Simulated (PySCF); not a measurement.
# Ti(OSiMe3)2Cl2: NMR shifts and electronic excitations at several levels of theory

Aim: compute the NMR shifts and electronic excitations of Ti(OSiMe3)2Cl2 (`C[Si](C)(C)[O][Ti]([Cl])([Cl])[O][Si](C)(C)C`) at several levels, and see how far they spread and what each costs.

Computed with PySCF 2.14.0, with density-fitted response routines of our own, on a single molecule in the gas phase. Atoms are numbered from 0 throughout.

## (1) The molecule as given

31 atoms, charge 0, multiplicity 1; geometry from: GFN2-xTB. The atoms were then displaced at random by about 0.03 Å, so the start is not that level's minimum.

Bonds of the start (Å): Ti0–O1 1.70, Ti0–O15 1.64, Ti0–Cl29 2.29, Ti0–Cl30 2.15, O1–Si2 1.65, Si2–C3 1.99, Si2–C4 1.91, Si2–C5 1.87, C3–H6 1.12, C3–H7 1.10, C3–H8 1.02, C4–H9 1.11, C4–H10 1.13, C4–H11 1.07, C5–H12 1.12, C5–H13 1.11, C5–H14 1.07, O15–Si16 1.66, Si16–C17 1.94, Si16–C18 1.88, Si16–C19 1.96, C17–H20 1.12, C17–H21 1.04, C17–H22 1.06, C18–H23 1.06, C18–H24 1.11, C18–H25 1.15, C19–H26 1.08, C19–H27 1.08, C19–H28 1.16.

## (2) Geometry optimisation at PBE0-D3(BJ)/def2-SVP

What the job is given:

```
{"job": {"xc": "PBE0", "basis": "def2-SVP", "d3": "d3bj", "grid": 1, "maxiter": 40, "shake": 0.03, "kind": "geom"}, "charge": 0, "multiplicity": 1}
Ti    -0.296690    -0.069120    -0.239740
O     -0.364500     0.195830     1.439820
Si    -1.346110     1.233750     2.271170
C     -0.498170     2.998830     1.929760
C     -1.211630     0.763140     4.113740
C     -3.061130     1.029000     1.566580
H     -1.152150     3.761460     2.425760
H     -0.549290     3.207710     0.852540
H      0.421200     3.096660     2.352790
H     -0.192720     0.823150     4.547280
H     -1.829610     1.459320     4.759880
H     -1.556260    -0.218860     4.343230
H     -3.196510     1.459720     0.536680
H     -3.348130    -0.037680     1.532330
H     -3.826250     1.462740     2.177200
O      1.235760    -0.173450    -0.807190
Si     1.699680    -1.211280    -2.018540
C      1.536160    -2.983070    -1.241110
C      3.458560    -0.840450    -2.564110
C      0.335840    -0.963000    -3.401710
H      1.670970    -3.775140    -2.028360
H      0.602090    -3.212640    -0.839870
H      2.327300    -3.105100    -0.540860
H      4.148410    -0.863980    -1.760380
H      3.847490    -1.544770    -3.324290
H      3.489470     0.228280    -2.982810
H     -0.577480    -1.428240    -3.076910
H      0.313370     0.103220    -3.590200
H      0.711270    -1.487070    -4.367080
Cl    -1.172600     1.660620    -1.465580
Cl    -1.779760    -1.580310    -0.606560
```

Launch:

```sh
OMP_NUM_THREADS=2 python probes_run.py task.json out
```

One launch serves the whole session: the jobs run in the order shown.

What it wrote:

```text
step   0  E = -2737.11590862  max force = 0.098911
step   1  E = -2737.16443843  max force = 0.028972
step   2  E = -2737.17531385  max force = 0.008014
step   3  E = -2737.17847895  max force = 0.009484
step   4  E = -2737.18025539  max force = 0.008639
step   5  E = -2737.18136245  max force = 0.006651
step   6  E = -2737.18190074  max force = 0.004873
step   7  E = -2737.18224753  max force = 0.003321
step   8  E = -2737.18253629  max force = 0.002300
step   9  E = -2737.18280834  max force = 0.001603
step  10  E = -2737.18298613  max force = 0.001107
step  11  E = -2737.18308449  max force = 0.001433
step  12  E = -2737.18312139  max force = 0.001615
step  13  E = -2737.18309805  max force = 0.001152
step  14  E = -2737.18308630  max force = 0.000817
step  15  E = -2737.18308902  max force = 0.000743
step  16  E = -2737.18308784  max force = 0.000879
step  17  E = -2737.18308690  max force = 0.000921
step  18  E = -2737.18308635  max force = 0.000928
step  19  E = -2737.18308606  max force = 0.000927
step  20  E = -2737.18308590  max force = 0.000926
step  21  E = -2737.18308582  max force = 0.000925
step  22  E = -2737.18308575  max force = 0.000924
step  23  E = -2737.18308568  max force = 0.000923
step  24  E = -2737.18308560  max force = 0.000923
step  25  E = -2737.18308553  max force = 0.000922
step  26  E = -2737.18308545  max force = 0.000921
step  27  E = -2737.18308537  max force = 0.000921
step  28  E = -2737.18308529  max force = 0.000921
step  29  E = -2737.18308522  max force = 0.000920
step  30  E = -2737.18308513  max force = 0.000919
step  31  E = -2737.18308506  max force = 0.000920
step  32  E = -2737.18308497  max force = 0.000920
step  33  E = -2737.18308489  max force = 0.000919
step  34  E = -2737.18308481  max force = 0.000918
step  35  E = -2737.18308473  max force = 0.000919
step  36  E = -2737.18308464  max force = 0.000918
step  37  E = -2737.18308456  max force = 0.000916
step  38  E = -2737.18308448  max force = 0.000919
step  39  E = -2737.18308440  max force = 0.000919
step  40  E = -2737.18308431  max force = 0.000919
optimisation not converged
```

Wall time 19 min (2 threads of AMD EPYC 9R45, shared host); peak memory 3.3 GiB.

The steps of the relaxation: (not every step is listed)

```
step  energy from step 0 (eV)  largest force component (eV/Å)
   0                   0.0000                          5.0862
   1                  -1.3206                          1.4898
   2                  -1.6165                          0.4121
   3                  -1.7026                          0.4877
   4                  -1.7510                          0.4442
   5                  -1.7811                          0.3420
   6                  -1.7957                          0.2506
   7                  -1.8052                          0.1708
   8                  -1.8130                          0.1183
  10                  -1.8253                          0.0569
  12                  -1.8290                          0.0830
  14                  -1.8280                          0.0420
  16                  -1.8280                          0.0452
  18                  -1.8280                          0.0477
  20                  -1.8280                          0.0476
  22                  -1.8280                          0.0475
  24                  -1.8280                          0.0475
  26                  -1.8280                          0.0474
  28                  -1.8280                          0.0474
  30                  -1.8280                          0.0473
  32                  -1.8280                          0.0473
  34                  -1.8280                          0.0472
  35                  -1.8280                          0.0473
  36                  -1.8280                          0.0472
  37                  -1.8280                          0.0471
  38                  -1.8279                          0.0473
  39                  -1.8279                          0.0473
  40                  -1.8279                          0.0473
```

Close pairs (by a distance rule), those that changed most:

```
    bond  before (Å)  after (Å)  change (Å)
Ti0–Si16       2.908      3.251      +0.343
 Ti0–Si2       3.017      3.243      +0.226
  Si2–C3       1.988      1.868      -0.120
 Ti0–O15       1.637      1.742      +0.104
Si16–C19       1.958      1.870      -0.088
   C3–H8       1.017      1.101      +0.084
Ti0–Cl29       2.294      2.211      -0.083
Si16–C17       1.942      1.867      -0.075
```

The next job starts from the end point, and lists it.

The optimisation stopped before it met its thresholds, so this geometry is not quite a stationary point, and what follows inherits that.

```
                         at the end point                value
  point group (found at 0.08 Å tolerance)                   C1
rotational constants (GHz, main isotopes)  0.644, 0.228, 0.225
                        dipole moment (D)                 1.98
```

## (3) NMR shieldings: PBE0/pcSseg-2+pcSseg-1

What the job is given:

```
{"job": {"kind": "nmr", "xc": "PBE0", "basis": {"default": "pcSseg-1", "Ti": "pcSseg-2"}}, "charge": 0, "multiplicity": 1}
Ti    -0.619696    -0.063017    -0.365625
O     -0.561572     0.310519     1.335025
Si    -1.416012     1.216744     2.506331
C     -0.856773     2.987301     2.304207
C     -0.959399     0.504634     4.169928
C     -3.236357     1.018817     2.126264
H     -1.392831     3.657339     2.994792
H     -1.051580     3.325098     1.274381
H      0.222185     3.085143     2.499502
H      0.126673     0.564671     4.337787
H     -1.462826     1.055472     4.980362
H     -1.259526    -0.552352     4.238035
H     -3.462191     1.416783     1.124264
H     -3.532013    -0.041788     2.146506
H     -3.857292     1.562610     2.855914
O      0.962442    -0.358829    -1.030996
Si     1.726262    -1.213825    -2.299228
C      1.778968    -3.005590    -1.776829
C      3.425145    -0.465309    -2.494600
C      0.663750    -0.968094    -3.818666
H      2.218576    -3.636661    -2.565423
H      0.757432    -3.365169    -1.577773
H      2.372590    -3.136246    -0.859148
H      3.997244    -0.542972    -1.557530
H      3.990854    -0.982840    -3.285697
H      3.353919     0.599020    -2.766472
H     -0.339173    -1.394198    -3.656384
H      0.544592     0.102965    -4.045292
H      1.103338    -1.458912    -4.701472
Cl    -1.575777     1.651961    -1.382883
Cl    -1.822372    -1.884004    -0.715819
```

Level: GIAO PBE0/pcSseg-1 Ti:pcSseg-2 NMR shielding, non-relativistic, gas phase.

What it wrote:

```text
coarse grid: 118848 points
cycle   1  E = -2737.4568948887  dE =  8.245e-01  |g| = 1.557e+00  |ddm| = 5.022e+00
cycle   2  E = -2723.1865036087  dE =  1.427e+01  |g| = 9.732e+00  |ddm| = 3.416e+00
cycle   3  E = -2737.7027390968  dE = -1.452e+01  |g| = 1.106e+00  |ddm| = 2.976e+00
cycle   4  E = -2737.9002956073  dE = -1.976e-01  |g| = 4.043e-01  |ddm| = 8.509e-01
cycle   5  E = -2737.9307496154  dE = -3.045e-02  |g| = 9.795e-02  |ddm| = 2.845e-01
cycle   6  E = -2737.9327471860  dE = -1.998e-03  |g| = 2.843e-02  |ddm| = 9.702e-02
cycle   7  E = -2737.9329122371  dE = -1.651e-04  |g| = 5.783e-03  |ddm| = 1.875e-02
cycle   8  E = -2737.9329192584  dE = -7.021e-06  |g| = 1.899e-03  |ddm| = 5.169e-03
final grid: 246960 points
cycle   9  E = -2737.9328575942  dE =  3.111e-06  |g| = 4.731e-03  |ddm| = 4.798e-03
cycle  10  E = -2737.9328263975  dE =  3.120e-05  |g| = 1.396e-02  |ddm| = 8.532e-03
cycle  11  E = -2737.9328613740  dE = -3.498e-05  |g| = 1.135e-03  |ddm| = 6.526e-03
cycle  12  E = -2737.9328616679  dE = -2.939e-07  |g| = 1.709e-04  |ddm| = 8.727e-04
cycle  13  E = -2737.9328616744  dE = -6.470e-09  |g| = 1.627e-05  |ddm| = 1.333e-04
cycle  14  E = -2737.9328616745  dE = -7.094e-11  |g| = 5.661e-06  |ddm| = 2.156e-05
converged SCF energy = -2737.9328616745

GIAO shielding tensors (ppm)
atom      isotropic    diamagn.    paramagn.     s11        s22        s33       span
  0 Ti    -414.059    1616.833   -2030.892   -482.690   -460.233   -299.255    183.435
  1 O     -159.760     412.841    -572.601   -477.183   -237.462    235.365    712.549
  2 Si     313.756     883.238    -569.482    296.818    305.868    338.581     41.763
  3 C      183.978     257.421     -73.443    174.991    184.978    191.966     16.975
  4 C      183.814     256.078     -72.265    175.444    184.298    191.699     16.255
  5 C      181.902     257.595     -75.693    173.112    183.842    188.751     15.639
  6 H       31.323      27.370       3.953     27.443     28.469     38.057     10.614
  7 H       30.356      34.935      -4.579     25.757     28.583     36.729     10.972
  8 H       30.997      33.544      -2.547     27.394     28.034     37.564     10.170
  9 H       31.037      32.766      -1.729     27.036     28.539     37.537     10.501
 10 H       31.385      26.064       5.322     27.402     28.664     38.090     10.688
 11 H       30.912      32.188      -1.276     26.907     28.754     37.075     10.168
 12 H       30.249      34.115      -3.866     26.200     27.967     36.580     10.380
 13 H       30.549      32.822      -2.273     27.389     27.578     36.679      9.290
 14 H       31.197      26.867       4.330     27.372     28.282     37.938     10.565
 15 O     -159.168     413.031    -572.198   -477.070   -235.676    235.242    712.312
 16 Si     313.861     883.282    -569.422    297.043    306.232    338.307     41.263
 17 C      184.499     257.222     -72.722    175.705    185.125    192.668     16.963
 18 C      183.824     256.229     -72.406    175.411    184.392    191.668     16.257
 19 C      181.852     257.580     -75.728    173.349    183.517    188.690     15.341
 20 H       31.329      27.143       4.186     27.446     28.472     38.068     10.622
 21 H       30.225      34.621      -4.396     25.555     28.329     36.791     11.236
 22 H       31.021      33.373      -2.352     27.399     28.020     37.644     10.245
 23 H       31.031      32.923      -1.892     27.062     28.515     37.515     10.453
 24 H       31.387      26.159       5.228     27.388     28.657     38.115     10.727
 25 H       30.930      32.487      -1.558     26.944     28.767     37.078     10.134
 26 H       30.382      33.940      -3.558     26.537     28.154     36.455      9.918
 27 H       30.532      33.130      -2.598     27.412     27.528     36.656      9.244
 28 H       31.188      26.855       4.333     27.352     28.272     37.940     10.589
 29 Cl     398.008    1156.031    -758.024    -67.768    268.540    993.251   1061.019
 30 Cl     396.861    1155.883    -759.022    -74.848    274.109    991.321   1066.169
```

Wall time 1.9 min (2 threads of AMD EPYC 9R45, shared host); peak memory 3.7 GiB.

The references, computed at this level on geometries of the same kind, shield at (ppm): ¹H TMS 31.27, ¹³C TMS 184.4, ²⁹Si TMS 352.0, ¹⁷O H2O 334.6, ⁴⁹Ti TiCl4 -940, ³⁵Cl HCl 943. Their shielding less the atom's gives the shift. The references are single molecules in the gas phase, so shifts against H2O, NH3, PH3, H3PO4 or CFCl3 are not on the usual liquid scales and can be off by tens of ppm. Atoms listed in one row are averaged.

```
                          atoms                        environment  σ (ppm)  δ (ppm)
      C3, C4, C5, C17, C18, C19           carbon bonded to Si, 3 H    183.3      1.1
H6, H7, H8, H9, H10 and 13 more  hydrogen on a carbon bonded to Si    30.89     0.38
                            Ti0             Ti bonded to 2 Cl, 2 O     -414     -526
                        O1, O15            oxygen bonded to Si, Ti   -159.5    494.0
                      Si2, Si16           silicon bonded to 3 C, O    313.8     38.2
                     Cl29, Cl30              chlorine bonded to Ti      397      546
```

The run also stored atomic charges by several schemes (e):

```
                    atoms  Mulliken    IAO  Hirshfeld  ESP fit
                      Ti0      1.18   1.34       0.56     0.65
                  O1, O15     -0.72  -0.73      -0.32    -0.47
                Si2, Si16      1.10   1.28       0.47     1.12
C3, C4, C5, C17, C18, C19     -0.65  -0.74      -0.22    -0.77
               Cl29, Cl30     -0.38  -0.42      -0.17    -0.25
```

Mayer bond orders: Ti0–O1 1.19, Ti0–O15 1.19, Ti0–Cl29 1.01, Ti0–Cl30 1.00, O1–Si2 0.71, Si2–C3 0.99, Si2–C4 0.99, Si2–C5 0.99, O15–Si16 0.71, Si16–C17 0.99, Si16–C18 0.98, Si16–C19 0.99.

With diffuse functions Mulliken charges and Mayer bond orders lose their meaning; the other schemes are steadier.

Orbitals, density, ELF and potential are computed afterwards from the orbital file.

Frontier orbitals at PBE0/pcSseg-2+pcSseg-1, with the share of their density that lies nearest to each atom:

```
orbital  energy (eV)                                                                     lies on
   HOMO        -8.43  C5, C19 about 13 % each; O1, O15 about 13 % each; Si2, Si16 about 6 % each
   LUMO        -2.29                                         Ti0 77 %; Cl29, Cl30 about 8 % each
```

ELF in a plane through or near 8 of the atoms.

Ten even steps from ' ' (0.00) to '@' (1.00):
```
                                                        
                                                        
                                                        
            ..****                                      
            ==@@@@**                  ..::              
      ..--::--%%%%--                  ..::              
      --##++--++==                      ..  ....        
      ::**++--****..::++==    ==++::..--==::::--..      
            ==--....##%%##....##%%##....----            
            ....##..%%++##....##--%%..++....            
            ::..++..##%%==####--%%##..**..--            
        ----==%%##::::==--::--====::--%%@@**++++..      
      ==@@@@**++**::      ****..    --**--%%@@@@##      
      --@@%%++%%@@##    ..          **%%==%%@@@@%%      
        ++==::@@@@@@    ....        %%@@##++@@@@==      
            ..@@@@##                ++##==......        
              ..--                    ..                
                                                        
                                                        
                                                        
```
The map spans 15.2 Å across and 10.4 Å up, centred on the molecule. Atoms in the plane (x, y in Å): Ti0 (0.0, -0.7), O1 (1.4, 0.2), Si2 (3.1, 0.2), C5 (3.7, -1.6), H14 (4.7, -1.7), O15 (-1.4, 0.3), Si16 (-3.1, 0.2), H26 (-3.2, -2.3).

log10 of the density (e/Å³) in the same plane.

Ten even steps from '0' (-4.0) to '9' (1.9):
```
0000000000000000000000000000
0000000000000000000000000000
0000001111000000000000000000
0000123332100000001221100000
0001234543200000012333211000
0012345554221001123444332000
0013445554333223333444432100
0013455655554334555555443100
0012345666676556765665432100
0002345797797667876975432100
0002345686676776766865432000
0012445665556996555666543100
0013456665445775445687653100
0013455665444554445676653100
0012345665344444335665543100
0001234454334443334544332000
0000112332223332112332210000
0000000111011111001111000000
0000000000000000000000000000
0000000000000000000000000000
```
The map spans 15.2 Å across and 10.4 Å up, centred on the molecule. Atoms in the plane (x, y in Å): Ti0 (0.0, -0.7), O1 (1.4, 0.2), Si2 (3.1, 0.2), C5 (3.7, -1.6), H14 (4.7, -1.7), O15 (-1.4, 0.3), Si16 (-3.1, 0.2), H26 (-3.2, -2.3).

On the surface of density 0.002 e/bohr³ the electrostatic potential runs from -0.74 V near O15 to 0.94 V near Ti0.

## (4) Excited states and response: wB97X-D/def2-SVPD

Same as in step 3 but for these lines:

```diff
@@ -1,2 +1,2 @@
-{"job": {"kind": "nmr", "xc": "PBE0", "basis": {"default": "pcSseg-1", "Ti": "pcSseg-2"}}, "charge": 0, "multiplicity": 1}
+{"job": {"kind": "uv", "xc": "wB97X-D", "basis": "def2-SVPD", "ip": false, "nstates": 15}, "charge": 0, "multiplicity": 1}
 Ti    -0.619696    -0.063017    -0.365625
```

With the program's defaults for keys left out, this is: TDDFT wB97X-D/def2-SVPD, vertical, gas phase, core orbitals frozen in the response.

What it wrote:

```text
coarse grid: 118848 points
cycle   1  E = -2737.7688419462  dE =  9.565e-01  |g| = 1.449e+00  |ddm| = 9.548e+00
cycle   2  E = -2731.6863502712  dE =  6.082e+00  |g| = 6.576e+00  |ddm| = 8.685e+00
cycle   3  E = -2738.1637389189  dE = -6.477e+00  |g| = 6.946e-01  |ddm| = 6.606e+00
cycle   4  E = -2738.2364252074  dE = -7.269e-02  |g| = 2.490e-01  |ddm| = 1.115e+00
cycle   5  E = -2738.2506569304  dE = -1.423e-02  |g| = 5.509e-02  |ddm| = 7.025e-01
cycle   6  E = -2738.2513561091  dE = -6.992e-04  |g| = 1.169e-02  |ddm| = 1.312e-01
cycle   7  E = -2738.2514027343  dE = -4.663e-05  |g| = 2.348e-03  |ddm| = 3.866e-02
cycle   8  E = -2738.2514051445  dE = -2.410e-06  |g| = 1.229e-03  |ddm| = 1.059e-02
final grid: 246960 points
cycle   9  E = -2738.2502753773  dE = -1.778e-06  |g| = 2.758e-03  |ddm| = 3.227e-02
cycle  10  E = -2738.2502709376  dE =  4.440e-06  |g| = 5.354e-03  |ddm| = 1.592e-02
cycle  11  E = -2738.2502770843  dE = -6.147e-06  |g| = 4.210e-04  |ddm| = 1.245e-02
cycle  12  E = -2738.2502771246  dE = -4.029e-08  |g| = 1.130e-04  |ddm| = 7.576e-04
cycle  13  E = -2738.2502771284  dE = -3.804e-09  |g| = 6.029e-05  |ddm| = 2.974e-04
cycle  14  E = -2738.2502771299  dE = -1.484e-09  |g| = 1.593e-05  |ddm| = 2.603e-04
cycle  15  E = -2738.2502771300  dE = -1.419e-10  |g| = 9.578e-06  |ddm| = 5.774e-05
converged SCF energy = -2738.2502771300

Static polarisability (au): isotropic 191.631, principal 176.243 180.536 218.115

Singlet excitations
state   eV       nm        f      main configurations
  1   4.9602    250.0   0.00001   H-1->L 0.64, H-5->L 0.34
  2   5.0757    244.3   0.01612   H->L 0.52, H-6->L 0.12, H-4->L 0.10
  3   5.1657    240.0   0.01586   H-2->L 0.46, H-4->L 0.18, H->L 0.10
  4   5.3919    229.9   0.02222   H->L+1 0.66, H-8->L+1 0.15
  5   5.4570    227.2   0.01356   H-2->L+1 0.51, H-4->L+1 0.39
  6   5.5580    223.1   0.00200   H-6->L 0.57, H-8->L 0.09
  7   5.5603    223.0   0.00882   H-1->L+1 0.45, H-5->L+1 0.21, H-6->L 0.10
  8   5.7128    217.0   0.00320   H->L+2 0.54, H-4->L+2 0.10
  9   5.7575    215.3   0.00495   H-4->L 0.31, H-1->L+2 0.19, H-2->L 0.14
 10   5.7819    214.4   0.00409   H-2->L+2 0.41, H-4->L+2 0.24
 11   5.8053    213.6   0.01314   H-1->L+2 0.40, H-5->L+2 0.20, H-4->L 0.14
 12   5.9575    208.1   0.01345   H-3->L 0.30, H-7->L 0.16, H-5->L 0.15
 13   6.0081    206.4   0.01145   H-7->L 0.49, H-5->L 0.10
 14   6.0440    205.1   0.00034   H-9->L 0.52, H-11->L 0.31
 15   6.1242    202.4   0.00186   H-3->L 0.35, H-7->L+1 0.14, H-5->L 0.12

Triplet excitations (Tamm-Dancoff, eV): 4.7353 4.8791 4.9724 5.1369
```

Wall time 3.3 min (2 threads of AMD EPYC 9R45, shared host); peak memory 4.2 GiB.

Frontier orbitals and where they lie:

```
orbital      eV                           atoms
 HOMO−3  -10.59     C5 16 %, C19 15 %, Si2 10 %
 HOMO−2  -10.36   Cl30 12 %, Cl29 12 %, C4 10 %
 HOMO−1  -10.32  Cl29 12 %, C17 12 %, Cl30 12 %
   HOMO  -10.26      C5 14 %, C19 13 %, O1 12 %
   LUMO   -0.66    Ti0 77 %, Cl30 8 %, Cl29 8 %
 LUMO+1   -0.24       Ti0 76 %, O15 7 %, O1 7 %
 LUMO+2    0.03    Ti0 69 %, Cl29 9 %, Cl30 9 %
```

With each of the 15 states as a Gaussian band of 0.4 eV half-width at 1/e, the curve within the window shown has maxima at 225 nm (ε 3,200) L/(mol cm). Beyond the last state computed it falls off for lack of states. The curve at chosen wavelengths:

(nm, ε (L/mol/cm)): (193, 431), (197, 848), (200, 1245), (204, 1811), (208, 2323), (211, 2631), (215, 2929), (218, 3077), (222, 3190), (226, 3213), (229, 3166), (233, 3016), (237, 2766), (240, 2523), (244, 2149), (248, 1750), (251, 1456), (255, 1095), (259, 788), (262, 598), (266, 400), (269, 288), (273, 180), (277, 108), (280, 73), (284, 41)

Leading natural transition orbitals of singlet state 4: the hole lies on O1, O15 about 31 % each; Cl29, Cl30 about 6 % each; the particle on Ti0 76 %; O1, O15 about 7 % each.

Leading natural transition orbitals of singlet state 1: the hole lies on Cl29, Cl30 about 33 % each; O1, O15 about 12 % each; the particle on Ti0 78 %; Cl29, Cl30 about 8 % each.

Further results of this job:

```
           property  computed
  dipole moment (D)      2.20
polarisability (Å³)     28.40
 HOMO–LUMO gap (eV)      9.61
      −ε(HOMO) (eV)     10.26
```

[end of part 1 of 2]
